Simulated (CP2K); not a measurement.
# CH3FGeO (SMILES C[O][Ge][F]): PBE/DZVP-MOLOPT-SR-GTH (core potential)

Aim: the vertical ionisation energy of CH3FGeO at PBE/DZVP-MOLOPT-SR-GTH (core potential), from 2 runs. 

The results are computed with CP2K 2026.2.

## Step 1: The system as given

CH3FGeO: 7 atoms, total charge 0, spin state singlet. SMILES: `C[O][Ge][F]`. The coordinates come from a PBE0-D4/def2-TZVP relaxation. This is one conformer, not always the lowest.

Bond lengths: C1–O2 1.413 Å, O2–Ge3 1.764 Å, Ge3–F4 1.768 Å, C1–H5 1.092 Å, C1–H6 1.093 Å, C1–H7 1.093 Å. Angles: C1–O2–Ge3 128.6°, O2–Ge3–F4 99.1°, O2–C1–H5 112.1°, O2–C1–H6 109.1°, O2–C1–H7 109.0°, H5–C1–H6 109.1°, H5–C1–H7 109.1°, H6–C1–H7 108.4°.

## Step 2: A single-point energy at PBE/DZVP-MOLOPT-SR-GTH (core potential)

job.inp

```
&GLOBAL
  PROJECT job
  RUN_TYPE ENERGY
  PRINT_LEVEL MEDIUM
&END

&FORCE_EVAL
  METHOD Quickstep
  &DFT
    BASIS_SET_FILE_NAME BASIS_MOLOPT
    POTENTIAL_FILE_NAME GTH_POTENTIALS
    CHARGE 0
    MULTIPLICITY 1
    &QS
      METHOD GPW
      EPS_DEFAULT 1.0E-10
    &END
    &MGRID
      CUTOFF 400
      REL_CUTOFF 50
      NGRIDS 4
    &END
    &POISSON
      PERIODIC NONE
      POISSON_SOLVER MULTIPOLE
    &END
    &SCF
      SCF_GUESS ATOMIC
      EPS_SCF 1.0E-06
      MAX_SCF 150
      ADDED_MOS 10
      &DIAGONALIZATION
        ALGORITHM STANDARD
      &END
      &MIXING
        METHOD PULAY_MIXING
        ALPHA 0.4
        NBUFFER 8
      &END
    &END
    &XC
      &XC_FUNCTIONAL PBE
      &END
    &END
    &PRINT
      &MOMENTS
        PERIODIC F
        REFERENCE COM
        MAX_MOMENT 1
      &END
      &MO ON
        ENERGIES T
        OCCUPATION_NUMBERS T
        NDIGITS 6
        &EACH
          QS_SCF 0
        &END
        ADD_LAST NUMERIC
      &END
      &HIRSHFELD OFF
      &END
    &END
  &END
  &SUBSYS
    &CELL
      ABC [angstrom] 9.9 10.2 9.6
      PERIODIC NONE
    &END
    &COORD
      C     -0.504800     0.491500     0.394900
      O      0.412400     0.624200    -0.671900
      Ge     1.441700    -0.610700    -1.398400
      F      0.967400    -1.990600    -0.400200
      H     -0.548500    -0.532200     0.773800
      H     -0.208000     1.161100     1.206600
      H     -1.498700     0.788500     0.049700
    &END
    &TOPOLOGY
      &CENTER_COORDINATES
      &END
    &END
    &KIND C
      BASIS_SET DZVP-MOLOPT-SR-GTH-q4
      POTENTIAL GTH-PBE-q4
    &END
    &KIND O
      BASIS_SET DZVP-MOLOPT-SR-GTH-q6
      POTENTIAL GTH-PBE-q6
    &END
    &KIND Ge
      BASIS_SET DZVP-MOLOPT-SR-GTH-q4
      POTENTIAL GTH-PBE-q4
    &END
    &KIND F
      BASIS_SET DZVP-MOLOPT-SR-GTH-q7
      POTENTIAL GTH-PBE-q7
    &END
    &KIND H
      BASIS_SET DZVP-MOLOPT-SR-GTH-q1
      POTENTIAL GTH-PBE-q1
    &END
  &END
&END
```

Run with:

```sh
OMP_NUM_THREADS=1 cp2k.psmp job.inp > job.out
```

Output:

```text
CP2K| version string:                                       CP2K version 2026.2
[...]
 GLOBAL| Method name                                                        CP2K
[...]
 GLOBAL| Run type                                                         ENERGY
[...]
 DFT| Spin restricted Kohn-Sham (RKS) calculation                            RKS
 DFT| Multiplicity                                                             1
[...]
 DFT| Charge                                                                   0
[...]
 FUNCTIONAL| PBE:
 QS| Method:                                                                 GPW
[...]
 QS| Density cutoff [a.u.]:                                                200.0
[...]
 QS| Relative density cutoff [a.u.]:                                        25.0
[...]
                             - Atoms:                                          7
[...]
                             - Spherical basis functions:                     67
[...]
 Number of electrons:                                                         24
[...]
     1 NoMix/Diag. 0.40E+00    2.6     0.92474240       -51.1291400194 -5.11E+01
[...]
    15 Pulay/Diag. 0.40E+00    3.7     0.00000064       -51.6770486010 -7.24E-06
  *** SCF run converged in    15 steps ***
[...]
  Overlap energy of the core charge distribution:               0.00000107754699
  Self energy of the core charge distribution:               -131.76343380544259
  Core Hamiltonian energy:                                     37.69397793395942
  Hartree energy:                                              54.53473178308928
  Exchange-correlation energy:                                -12.14232559015697
  Total energy:                                               -51.67704860100388
[...]
                     Mulliken Population Analysis
 #  Atom  Element  Kind  Atomic population                           Net charge
       1     C        1          4.147965                             -0.147965
       2     O        2          6.389073                             -0.389073
       3     Ge       3          3.265999                              0.734001
       4     F        4          7.451030                             -0.451030
       5     H        5          0.915923                              0.084077
       6     H        5          0.914967                              0.085033
       7     H        5          0.915043                              0.084957
 # Total charge                             24.000000                 -0.000000
[...]
  Dipole moment [Debye]
    X=  0.1061767E+00 Y=  0.8618550E+00 Z= -0.4175780E+00  Total=      0.9635553
 ENERGY| Total FORCE_EVAL ( QS ) energy [hartree]            -51.677048601003882
[...]
```

Wall time 57 s (1 thread of Intel Xeon Platinum 8259CL at 2.50GHz (Skylake/Cascade Lake), shared host); peak memory 1.3 GiB.

## Step 3: The doublet cation at the same level

molecule.inp

```
&GLOBAL
  PROJECT molecule
  RUN_TYPE ENERGY
  PRINT_LEVEL MEDIUM
&END

&FORCE_EVAL
  METHOD QS
  &DFT
    BASIS_SET_FILE_NAME BASIS_MOLOPT
    POTENTIAL_FILE_NAME GTH_POTENTIALS
    CHARGE 1
    MULTIPLICITY 2
    UKS T
    &QS
      METHOD GPW
      EPS_DEFAULT 1.0E-10
    &END
    &MGRID
      CUTOFF 400
      REL_CUTOFF 50
      NGRIDS 4
    &END
    &POISSON
      PERIODIC NONE
      POISSON_SOLVER MULTIPOLE
    &END
    &SCF
      SCF_GUESS ATOMIC
      EPS_SCF 1.0E-06
      MAX_SCF 50
      &OT ON
        MINIMIZER DIIS
        PRECONDITIONER FULL_SINGLE_INVERSE
      &END
      &OUTER_SCF
        EPS_SCF 1.0E-06
        MAX_SCF 8
      &END
    &END
    &XC
      &XC_FUNCTIONAL PBE
      &END
    &END
    &PRINT
      &MOMENTS
        PERIODIC F
        REFERENCE COM
        MAX_MOMENT 1
      &END
      &MO_CUBES
        NLUMO 1
        NHOMO -1
        WRITE_CUBE F
      &END
      &HIRSHFELD OFF
      &END
    &END
  &END
  &SUBSYS
    &CELL
      ABC [angstrom] 9.9 10.2 9.6
      PERIODIC NONE
    &END
    &COORD
      C      4.473700     6.006250     5.290800
      O      5.390900     6.138950     4.224000
      Ge     6.420200     4.904050     3.497500
      F      5.945900     3.524150     4.495700
      H      4.430000     4.982550     5.669700
      H      4.770500     6.675850     6.102500
      H      3.479800     6.303250     4.945600
    &END
    &KIND C
      BASIS_SET DZVP-MOLOPT-SR-GTH-q4
      POTENTIAL GTH-PBE-q4
    &END
    &KIND O
      BASIS_SET DZVP-MOLOPT-SR-GTH-q6
      POTENTIAL GTH-PBE-q6
    &END
    &KIND Ge
      BASIS_SET DZVP-MOLOPT-SR-GTH-q4
      POTENTIAL GTH-PBE-q4
    &END
    &KIND F
      BASIS_SET DZVP-MOLOPT-SR-GTH-q7
      POTENTIAL GTH-PBE-q7
    &END
    &KIND H
      BASIS_SET DZVP-MOLOPT-SR-GTH-q1
      POTENTIAL GTH-PBE-q1
    &END
  &END
&END
```

Run with:

```sh
OMP_NUM_THREADS=1 cp2k.psmp molecule.inp > molecule.out
```

Output:

```text
CP2K| version string:                                       CP2K version 2026.2
[...]
 GLOBAL| Method name                                                        CP2K
[...]
 GLOBAL| Run type                                                         ENERGY
[...]
 DFT| Spin unrestricted (spin-polarized) Kohn-Sham calculation               UKS
 DFT| Multiplicity                                                             2
[...]
 DFT| Charge                                                                   1
[...]
 FUNCTIONAL| PBE:
 QS| Method:                                                                 GPW
[...]
 QS| Density cutoff [a.u.]:                                                200.0
[...]
 QS| Relative density cutoff [a.u.]:                                        25.0
[...]
                             - Atoms:                                          7
[...]
                             - Spherical basis functions:                     67
[...]
 Number of electrons:                                                         12
[...]
     1 OT DIIS     0.80E-01    5.0     0.08712328       -49.6322305758 -4.96E+01
[...]
    23 OT DIIS     0.80E-01    6.0     0.00000099       -51.3040097252 -2.08E-09
  *** SCF run converged in    23 steps ***
[...]
  Overlap energy of the core charge distribution:               0.00000107754699
  Self energy of the core charge distribution:               -131.76343380544259
  Core Hamiltonian energy:                                     37.26988967018943
  Hartree energy:                                              54.98320023126033
  Exchange-correlation energy:                                -11.79366689873488
  Total energy:                                               -51.30400972518073
[...]
                     Mulliken Population Analysis
 #  Atom  Element  Kind  Atomic population (alpha,beta) Net charge  Spin moment
       1     C        1         2.033423     1.978415    -0.011838     0.055008
       2     O        2         3.298376     2.914672    -0.213048     0.383704
       3     Ge       3         1.593400     1.234504     1.172096     0.358895
       4     F        4         3.703611     3.619215    -0.322826     0.084396
       5     H        5         0.472352     0.399951     0.127697     0.072401
       6     H        5         0.449161     0.427021     0.123819     0.022140
       7     H        5         0.449678     0.426223     0.124099     0.023455
 # Total charge and spin       12.000000    11.000000     1.000000     1.000000
[...]
  Dipole moment [Debye]
    X= -0.1057418E+01 Y=  0.2275455E+01 Z=  0.3941434E+00  Total=      2.5399169
[...]
 HOMO - LUMO gap [eV] :    0.342460
 ENERGY| Total FORCE_EVAL ( QS ) energy [hartree]            -51.304009725180727
[...]
```

Run time: 6.7 min. Hardware: 1 thread of Intel Xeon Platinum 8259CL at 2.50GHz (Skylake/Cascade Lake), shared host; peak memory 1 GiB.

## Step 4: What came out

At PBE/DZVP-MOLOPT-SR-GTH (core potential):

```
                                          quantity         value
                     singlet CH3FGeO: total energy  -51.67705 Eh
                    singlet CH3FGeO: dipole moment        0.96 D
                      singlet CH3FGeO: HOMO energy      -6.82 eV
                      singlet CH3FGeO: LUMO energy      -2.49 eV
                    singlet CH3FGeO: HOMO–LUMO gap       4.33 eV
                      doublet cation: total energy  -51.30401 Eh
doublet cation: HOMO energy (highest over α and β)     -13.78 eV
 doublet cation: LUMO energy (lowest over α and β)     -13.44 eV
                              doublet cation: ⟨S²⟩         0.754
vertical ionisation energy (to the doublet cation)     10.151 eV
```

What this shows: The vertical ionisation energy comes to 10.15 eV (234 kcal/mol). −ε(HOMO) before ionisation, 6.82 eV, is 3.33 eV below this ionisation energy.
